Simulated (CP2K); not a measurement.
**PM3 run of C2H7BO (SMILES CBCO)**

What is the vertical singlet–triplet gap of C2H7BO at PM3? 

Program for the calculation: CP2K 2026.2.

3 further runs of the same task are left out: 3 set aside as unsound or not needed.

## (1) The molecule

C2H7BO has 11 atoms, charge 0, and is taken as a singlet. As SMILES, `CBCO`. Geometry: relaxed at GFN2-xTB. This is one conformer, not always the lowest.

Bond lengths: C1–B2 1.568 Å, B2–C3 1.572 Å, C3–O4 1.425 Å, C1–H5 1.089 Å, C1–H6 1.087 Å, C1–H7 1.091 Å, B2–H8 1.174 Å, C3–H9 1.107 Å, C3–H10 1.096 Å, O4–H11 0.962 Å. Some angles: C1–B2–C3 119.9°, B2–C3–O4 118.1°, C1–B2–H8 119.9°, C3–B2–H8 120.2°, B2–C1–H5 111.8°, B2–C1–H6 114.5°, B2–C1–H7 109.1°, B2–C3–H9 107.9°, B2–C3–H10 111.7°, O4–C3–H9 108.4°.

## (2) Energy and gradient at PM3

File molecule.xyz:

```xyz
11

C     -0.551530     1.516100     0.204960
B     -0.219160     0.145860    -0.481310
C      0.550960    -0.965990     0.319850
O      0.973080    -2.130940    -0.383710
H     -1.599580     1.785250     0.083750
H     -0.310780     1.560600     1.264270
H      0.009390     2.309360    -0.290340
H     -0.563690    -0.054390    -1.585960
H     -0.089540    -1.281820     1.165120
H      1.458560    -0.571030     0.789860
H      0.342280    -2.313000    -1.086480
```

File run.inp:

```
&GLOBAL
   PROJECT_NAME run
   RUN_TYPE ENERGY_FORCE
   PRINT_LEVEL MEDIUM
&END
&FORCE_EVAL
   METHOD QUICKSTEP
   &DFT
      CHARGE 0
      MULTIPLICITY 1
      ! Quickstep
      &QS
         METHOD PM3
         EPS_DEFAULT 1.0E-10
         &SE
            &COULOMB
               CUTOFF [angstrom] 50
               RC_RANGE [angstrom] 0
            &END
            &EXCHANGE
               CUTOFF [angstrom] 50
               RC_RANGE [angstrom] 0
            &END
         &END
      &END
      ! no periodic images
      &POISSON
         PERIODIC NONE
         POISSON_SOLVER ANALYTIC
      &END
      ! SCF settings
      &SCF
         SCF_GUESS ATOMIC
         EPS_SCF 1.0E-07
         MAX_SCF 80
         ADDED_MOS 2
         &DIAGONALIZATION
            ALGORITHM STANDARD
         &END
         &MIXING
            METHOD DIRECT_P_MIXING
            ALPHA 0.4
         &END
      &END
      &PRINT
         &MOMENTS
            PERIODIC F
            REFERENCE COM
            MAX_MOMENT 1
         &END
         &MO ON
            ENERGIES T
            OCCUPATION_NUMBERS T
            NDIGITS 6
            &EACH
               QS_SCF 0
            &END
            ADD_LAST NUMERIC
         &END
         &HIRSHFELD OFF
         &END
      &END
   &END
   ! structure
   &SUBSYS
      &CELL
         ABC [angstrom] 19.1 20.6 18.9
         PERIODIC NONE
      &END
      &TOPOLOGY
         COORD_FILE_NAME molecule.xyz
         COORD_FILE_FORMAT XYZ
         &CENTER_COORDINATES
         &END
      &END
   &END
   &PRINT
      &FORCES ON
      &END
   &END
&END
```

The run is started by

```sh
$ OMP_NUM_THREADS=1 cp2k.psmp -i run.inp > run.out 2>&1
```

Standard output:

```text
CP2K| version string:                                       CP2K version 2026.2
[...]
 GLOBAL| Method name                                                        CP2K
[...]
 GLOBAL| Run type                                                   ENERGY_FORCE
[...]
                             - Atoms:                                         11
[...]
                             - Spherical basis functions:                     23
[...]
 Number of electrons:                                                         24
[...]
     1 P_Mix/Diag. 0.40E+00    0.0     0.84731686       -19.1621076347 -1.92E+01
[...]
    23 DIIS/Diag.  0.11E-06    0.0     0.00000008       -25.6144093570 -1.56E-13
  *** SCF run converged in    23 steps ***
  Core-core repulsion energy [eV]:                           1449.00805231233721
  Core Hamiltonian energy [eV]:                             -1072.72689376450171
  Two-electron integral energy [eV]:                        -2146.56936763768090
  Electronic energy [eV]:                                   -2146.01157758334239
  Total energy [eV]:                                         -697.00352527100483
  Atomic reference energy [eV]:                               694.52882849200648
  Heat of formation [kcal/mol]:                               -57.06786796301507
[...]
 SE_DIPOLE| Moment [Debye]          1.21899067      -1.11507826       0.06675878
 SE_DIPOLE| Derivative [a.u.]       0.00000000       0.00000000       0.00000000
 ENERGY| Total FORCE_EVAL ( QS ) energy [hartree]            -25.614409356952642
 FORCES| Atomic forces [hartree/bohr]
 FORCES|   Atom     x               y               z               |f|
 FORCES|      1  2.18195126E-03 -2.54632177E-03 -5.65671425E-03   6.57594723E-03
 FORCES|      2  3.50371220E-03  4.68887255E-03  1.26437456E-02   1.39329045E-02
 FORCES|      3 -2.86357498E-03 -1.63473540E-02 -4.86730216E-03   1.72952790E-02
 FORCES|      4 -1.03245122E-02  1.45098940E-02 -1.06749497E-03   1.78401828E-02
 FORCES|      5 -4.45525139E-03 -3.50413323E-03 -8.94407820E-07   5.66817567E-03
 FORCES|      6  1.25782097E-03 -3.46922866E-03  3.50295166E-03   5.08805773E-03
 FORCES|      7  4.40980671E-03  1.26188156E-04 -2.36314600E-03   5.00467558E-03
 FORCES|      8 -2.82841729E-03 -1.39627054E-03 -8.57059168E-03   9.13260957E-03
 FORCES|      9 -2.24203057E-03 -2.71044003E-04 -2.48334159E-03   3.35665777E-03
 FORCES|     10  4.63422434E-03  1.61943933E-03 -3.25802489E-03   5.89180322E-03
 FORCES|     11  6.72627095E-03  6.58995820E-03  1.21208127E-02   1.53487579E-02
 FORCES| Sum     3.53883589E-16 -1.51267887E-15 -3.08780779E-16
 FORCES| Total atomic force                                       1.58391178E-15
[...]
```

Run time: 0.87 s. Hardware: 1 thread of AMD EPYC 9R45 (Zen 5), shared host; peak memory 0.19 GiB.

## (3) The triplet

molecule.xyz is that of step 2.

File run.inp:

```
&global
  project run
  run_type ENERGY_FORCE
  print_level MEDIUM
&end

&force_eval
  method Quickstep
  &dft
    multiplicity 3
    uks T
    # Quickstep
    &qs
      method PM3
      eps_default 1.0E-10
      &se
        &coulomb
          cutoff [angstrom] 50
          rc_range [angstrom] 0
        &end
        &exchange
          cutoff [angstrom] 50
          rc_range [angstrom] 0
        &end
      &end
    &end
    &poisson
      periodic NONE
      poisson_solver ANALYTIC
    &end
    # SCF settings
    &scf
      scf_guess ATOMIC
      eps_scf 1.0E-07
      max_scf 80
      added_mos 8
      &diagonalization
        algorithm STANDARD
      &end
      &mixing
        method DIRECT_P_MIXING
        alpha 0.4
      &end
    &end
    &print
      &moments
        periodic F
        reference COM
        max_moment 1
      &end
      &mo ON
        energies T
        occupation_numbers T
        ndigits 6
        &each
          qs_scf 0
        &end
        add_last NUMERIC
      &end
      &hirshfeld OFF
      &end
    &end
  &end
  # structure
  &subsys
    &cell
      abc 19.1 20.6 18.9
      periodic NONE
    &end
    &topology
      coord_file_name molecule.xyz
      coord_file_format XYZ
      &center_coordinates
      &end
    &end
  &end
  # extra output
  &print
    &forces ON
    &end
  &end
&end
```

The run is started by

```sh
$ OMP_NUM_THREADS=1 cp2k.psmp -i run.inp > run.out 2>&1
```

Standard output:

```text
CP2K| version string:                                       CP2K version 2026.2
[...]
 GLOBAL| Method name                                                        CP2K
[...]
 GLOBAL| Run type                                                   ENERGY_FORCE
[...]
                             - Atoms:                                         11
[...]
                             - Spherical basis functions:                     23
[...]
 Number of electrons:                                                         13
[...]
     1 P_Mix/Diag. 0.40E+00    0.0     0.42360762       -19.1621076347 -1.92E+01
[...]
    42 DIIS/Diag.  0.80E-07    0.0     0.00000010       -25.4508201849 -3.27E-13
  *** SCF run converged in    42 steps ***
  Core-core repulsion energy [eV]:                           1449.00805231233721
  Core Hamiltonian energy [eV]:                             -1064.00236258863697
  Two-electron integral energy [eV]:                        -2155.11545447741537
  Electronic energy [eV]:                                   -2141.56008982734420
  Total energy [eV]:                                         -692.55203751500733
  Atomic reference energy [eV]:                               694.52882849200648
  Heat of formation [kcal/mol]:                                45.58588649051566
[...]
 SE_DIPOLE| Moment [Debye]         -0.32259082       1.84717123      -1.41123495
 SE_DIPOLE| Derivative [a.u.]       0.00000000       0.00000000       0.00000000
 ENERGY| Total FORCE_EVAL ( QS ) energy [hartree]            -25.450820184882062
 FORCES| Atomic forces [hartree/bohr]
 FORCES|   Atom     x               y               z               |f|
 FORCES|      1  5.98562849E-04 -9.15018349E-03 -2.09566382E-02   2.28749824E-02
 FORCES|      2 -2.41735917E-02  5.96762063E-02  2.58284660E-02   6.93737832E-02
 FORCES|      3  5.39537246E-02 -1.05756936E-01 -8.61401048E-03   1.19036696E-01
 FORCES|      4 -1.91179521E-02  5.55477418E-02  1.59206872E-02   6.08647352E-02
 FORCES|      5 -4.79180855E-03 -2.68682713E-03  4.07279052E-04   5.50875171E-03
 FORCES|      6  2.18641578E-03 -7.41316439E-03  3.57328669E-03   8.51491621E-03
 FORCES|      7  4.32401446E-03  1.00013205E-03 -2.49632718E-03   5.09205406E-03
 FORCES|      8  5.42891620E-04 -8.16633545E-03 -1.10544215E-02   1.37544175E-02
 FORCES|      9 -2.02788158E-02  7.36404002E-03 -9.39684532E-03   2.35321091E-02
 FORCES|     10  5.35527721E-03  7.99271830E-03 -7.68401118E-03   1.23128619E-02
 FORCES|     11  1.40128168E-03  1.59260757E-03  1.44725349E-02   1.46271752E-02
 FORCES| Sum     2.25514052E-17 -1.11716192E-15  2.77555756E-16
 FORCES| Total atomic force                                       1.15134552E-15
[...]
```

Wall time 0.95 s (1 thread of AMD EPYC 9R45 (Zen 5), shared host); peak memory 0.19 GiB.

## (4) Outcome

At PM3:

| quantity | value |
| --- | --- |
| singlet: total energy | -25.61441 Eh |
| singlet: dipole moment | 1.65 D |
| singlet: HOMO energy | -10.74 eV |
| singlet: LUMO energy | 0.43 eV |
| singlet: HOMO–LUMO gap | 11.18 eV |
| singlet: heat of formation at this unrelaxed shape | -57.1 kcal/mol |
| singlet: largest force on an atom | 0.917 eV/Å |
| triplet: total energy | -25.45082 Eh |
| triplet: dipole moment | 2.35 D |
| triplet: HOMO energy (highest over α and β) | -6.69 eV |
| triplet: LUMO energy (lowest over α and β) | -4.01 eV |
| triplet: heat of formation at this unrelaxed shape | 45.6 kcal/mol |
| triplet: largest force on an atom | 6.121 eV/Å |
| vertical energy of the triplet above the singlet | 4.451 eV |

At this shape the triplet lies 4.45 eV (430 kJ/mol) above the singlet. The largest force (singlet) is 0.92 eV/Å: the shape isn't a stationary point for this species at this level.
